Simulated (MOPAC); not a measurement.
# CH6FNOSi (SMILES NC(F)O[SiH3]): MNDOD

What is the vertical ionisation energy of CH6FNOSi at MNDOD? 

The results are computed with MOPAC 23.2.5.

9 further runs of the same task are left out: 9 set aside as unsound or not needed.

### Step 1. The structure to begin with

CH6FNOSi: 11 atoms, total charge 0, spin state singlet. As SMILES, `NC(F)O[SiH3]`. The shape was relaxed beforehand at MNDOD. This is one conformer, not always the lowest.

Bond lengths: N1–C2 1.481 Å, C2–F3 1.356 Å, C2–O4 1.389 Å, O4–Si5 1.731 Å, N1–H6 1.008 Å, N1–H7 1.007 Å, C2–H8 1.136 Å, Si5–H9 1.411 Å, Si5–H10 1.412 Å, Si5–H11 1.413 Å. Some angles: N1–C2–F3 111.7°, N1–C2–O4 109.2°, F3–C2–O4 106.1°, C2–O4–Si5 140.1°, N1–C2–H8 109.5°, F3–C2–H8 109.8°, O4–C2–H8 110.6°, C2–N1–H6 113.5°, C2–N1–H7 110.7°, O4–Si5–H9 105.7°.

### Step 2. Vibrational wavenumbers at MNDOD

Contents of mol.mop:

```
MNDOD FORCE THERMO(298,398,100) AUX(PRECISION=9) THREADS=1
frequencies of CH6FNOSi

N      0.054045 1    -0.708062 1     1.475828 1
C      0.321166 1    -1.011864 1     0.051210 1
F     -0.417716 1    -2.062189 1    -0.385655 1
O     -0.057577 1     0.075711 1    -0.725610 1
Si    -0.145935 1     1.802454 1    -0.639408 1
H     -0.913276 1    -0.821677 1     1.736222 1
H      0.584497 1    -1.318843 1     2.074818 1
H      1.426615 1    -1.235594 1    -0.087450 1
H     -0.367060 1     2.239555 1    -1.962650 1
H     -1.213029 1     2.229632 1     0.180482 1
H      1.062892 1     2.352883 1    -0.157874 1
```

Run with:

```bash
$ mopac mol.mop
```

mol.out, shortened:

```text
MOPAC v23.2.5
MNDOD CALCULATION RESULTS
[...]
           Empirical Formula: C H6 N O F Si  =    11 atoms
      MOLECULAR POINT GROUP   :   C1
[...]
 DIPOLE           X         Y         Z       TOTAL
 POINT-CHG.    -1.065    -0.876    -1.312     1.904
 HYBRID        -0.103     0.882    -0.443     0.992
 SUM           -1.168     0.006    -1.755     2.108
          GRADIENT NORM =   0.10371
[...]
          ZERO POINT ENERGY      51.868 KCAL/MOL
[...]
 FREQUENCY            40.37         O  4 -- Si 5         +15.3% (743.3%)      0.1%
[...]
 FREQUENCY            98.66         Si 5 -- H  9         +26.4% (439.4%)      1.0%
[...]
 FREQUENCY          2408.08         Si 5 -- H  9         +54.8% ( 72.9%)     99.4%
[...]
 FREQUENCY          3155.80         C  2 -- H  8         +97.5% ( 99.9%)    100.0%
[...]
 FREQUENCY          3553.89         N  1 -- H  6         +69.4% ( 84.9%)     98.4%
[...]
 FREQUENCY          3593.67         N  1 -- H  7         +70.9% ( 83.3%)     99.1%
[...]
   TEMP. (K)   PARTITION FUNCTION   H.O.F.    ENTHALPY  HEAT CAPACITY ENTROPY
                                   KCAL/MOL   CAL/MOLE    CAL/K/MOL  CAL/K/MOL
 298.00  VIB.     0.7631D+02                  2430.7863    15.2934    16.7715
         ROT.     0.1512D+06                   888.3052     2.9809    26.6823
         INT.     0.1154D+08                  3319.0916    18.2743    43.4538
         TRA.     0.8974D+27                  1480.5087     4.9681    39.5675
         TOT.                     -111.499    4799.6003    23.2425    83.0213
 298.00  VIB.     0.7631D+02                  2430.7863    15.2934    16.7715
         ROT.     0.1512D+06                   888.3052     2.9809    26.6823
[...]
           FORCE CONSTANT IN CARTESIAN COORDINATES (Millidynes/A)
    ATOM   CHEMICAL       X               Y               Z
   NUMBER   SYMBOL  FORCE CONSTANT  FORCE CONSTANT  FORCE CONSTANT
      1       N        9.748077        5.612542        9.749718
      2       C       10.055330       11.995207       10.932368
      3       F        2.462155        9.390212        1.135555
      4       O        2.520503        5.140765        8.394131
      5      Si        5.569965        6.067309        6.087090
      6       H        2.095803        3.696257        2.953955
      7       H        1.879421        0.581846        6.290754
      8       H        1.462954        2.197706        3.973505
      9       H        2.315225        0.504302        1.348910
     10       H        2.067221        0.668407        1.403500
[...]
 * JOB ENDED NORMALLY *
[...]
```

Wall time 0.38 s (1 thread of Arm Neoverse N1, shared host).

### Step 3. The doublet cation: the energy at MNDOD

Contents of calc.mop:

```
MNDOD CHARGE=1 DISP 1SCF DOUBLET UHF AUX(PRECISION=9) THREADS=1
CH6FNOSi energy

N 0.054045 1 -0.708062 1 1.475828 1
C 0.321166 1 -1.011864 1 0.051210 1
F -0.417716 1 -2.062189 1 -0.385655 1
O -0.057577 1 0.075711 1 -0.725610 1
Si -0.145935 1 1.802454 1 -0.639408 1
H -0.913276 1 -0.821677 1 1.736222 1
H 0.584497 1 -1.318843 1 2.074818 1
H 1.426615 1 -1.235594 1 -0.087450 1
H -0.367060 1 2.239555 1 -1.962650 1
H -1.213029 1 2.229632 1 0.180482 1
H 1.062892 1 2.352883 1 -0.157874 1
```

Run with:

```bash
$ mopac calc.mop
```

calc.out, shortened:

```text
MOPAC v23.2.5
MNDOD CALCULATION RESULTS
[...]
           Empirical Formula: C H6 N O F Si  =    11 atoms
      MOLECULAR POINT GROUP   :   C1
[...]
     SCF FIELD WAS ACHIEVED
[...]
                              SUM =        144.09333 KCAL/MOL = FINAL HEAT OF FORMATION
          TOTAL ENERGY            =      -1298.58844 EV
          ELECTRONIC ENERGY       =      -3879.12304 EV
          CORE-CORE REPULSION     =       2580.53461 EV
          COSMO AREA              =        131.48 SQUARE ANGSTROMS
          COSMO VOLUME            =        120.92 CUBIC ANGSTROMS
          IONIZATION POTENTIAL    =         17.187166 EV
          ALPHA SOMO LUMO (EV)    =        -17.194 -5.629
          BETA  SOMO LUMO (EV)    =        -17.187-10.347
          NO. OF ALPHA ELECTRONS  =         16
          NO. OF BETA  ELECTRONS  =         15
          MOLECULAR WEIGHT        =         95.1484         POINT GROUP:  C1
[...]
              NET ATOMIC CHARGES AND DIPOLE CONTRIBUTIONS
  ATOM NO.   TYPE          CHARGE      No. of ELECS.   s-Pop       p-Pop       d-Pop
    1          N           0.146176        4.8538     1.56454     3.28929
    2          C           0.503853        3.4961     1.20304     2.29311
    3          F          -0.155688        7.1557     1.89661     5.25907
    4          O          -0.516044        6.5160     1.75698     4.75907
    5         Si           1.204465        2.7955     0.98054     1.53711     0.27788
    6          H           0.237487        0.7625     0.76251
    7          H           0.239415        0.7606     0.76059
    8          H           0.139801        0.8602     0.86020
    9          H          -0.242281        1.2423     1.24228
   10          H          -0.278797        1.2788     1.27880
   11          H          -0.278386        1.2784     1.27839
 DIPOLE           X         Y         Z       TOTAL
 POINT-CHG.     2.036    -2.885     6.806     7.667
 HYBRID        -0.165    -0.096     0.657     0.684
 SUM            1.871    -2.982     7.463     8.251
[...]
                    (S**2)  =    0.754920
[...]
 * JOB ENDED NORMALLY *
[...]
```

It took 0.06 s on 1 thread of Arm Neoverse N1, shared host.

### Step 4. Outcome

Level: MNDOD.

```
                                          quantity            value
                   run 2, MNDOD: heat of formation  -111.5 kcal/mol
          run 2, MNDOD: lowest harmonic wavenumber          40 cm⁻¹
         run 2, MNDOD: highest harmonic wavenumber        3594 cm⁻¹
                   run 2, MNDOD: zero-point energy     217.0 kJ/mol
                      doublet cation: total energy     -47.72224 Eh
        doublet cation: HOMO energy (over α and β)        -17.19 eV
                 doublet cation: heat of formation   144.1 kcal/mol
                              doublet cation: ⟨S²⟩            0.755
vertical ionisation energy (to the doublet cation)        11.084 eV
```

In words: The vertical ionisation energy comes to 11.08 eV (1069 kJ/mol). All 27 modes (run 2, MNDOD) are real, so the shape is a minimum at this level.
